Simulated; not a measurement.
# YSb: single points about a listed cell

Method: DFT PBE, scalar-relativistic, plane waves, PAW.

## (1) The system as given

It takes space group Fm-3m (No. 225, cubic). Conventional cell: a = 6.190 Å, b = 6.190 Å, c = 6.190 Å, α = 90.00°, β = 90.00°, γ = 90.00°. Around Y (site symmetry m-3m) lie 6 Sb at 3.10 Å. Sb (site symmetry m-3m) is surrounded by 6 Y at 3.10 Å.

Coordinates:

```
Y Sb
1.0
     0.00000    3.09500    3.09500
     3.09500    0.00000    3.09500
     3.09500    3.09500    0.00000
Y Sb
1 1
Cartesian
  3.0950 3.0950 3.0950
  0.0000 0.0000 0.0000
```

The structure comes from the Crystallography Open Database.

## (2) A single atom displaced

Against the listed cell: atom 1 (Y) moved by 0.23 Å.

input.yaml

```yaml
crystal:
  lattice:
    - [0.0, 3.095, 3.095]
    - [3.095, 0.0, 3.095]
    - [3.095, 3.095, 0.0]
  atoms:
    - { symbol: "Y", position: [0.5363489499, 0.5363489499, 0.4636510501] }
    - { symbol: Sb, position: [0.0, 0.0, 0.0] }
basis:
  ecutwfc: 420
kpoints:
  mp_grid: { grid: [10, 10, 10] }
hamiltonian:
  xc: pbe
scf:
  occupations: { method: gaussian, width: 0.1 }
output:
  forces: true
  stress: true
  eigenvalues: true
```

Launch:

```console
$ dft run input.yaml --threads 1 --pin off --max-ram 1331MiB --backend cpu --events-out ev --progress --plain --runs-dir out
```

**Question.** How long does this run take on 1 thread of an Arm CPU, shared host, and how much memory does it need?

About 9.8 s, with a peak of 0.4 GiB.
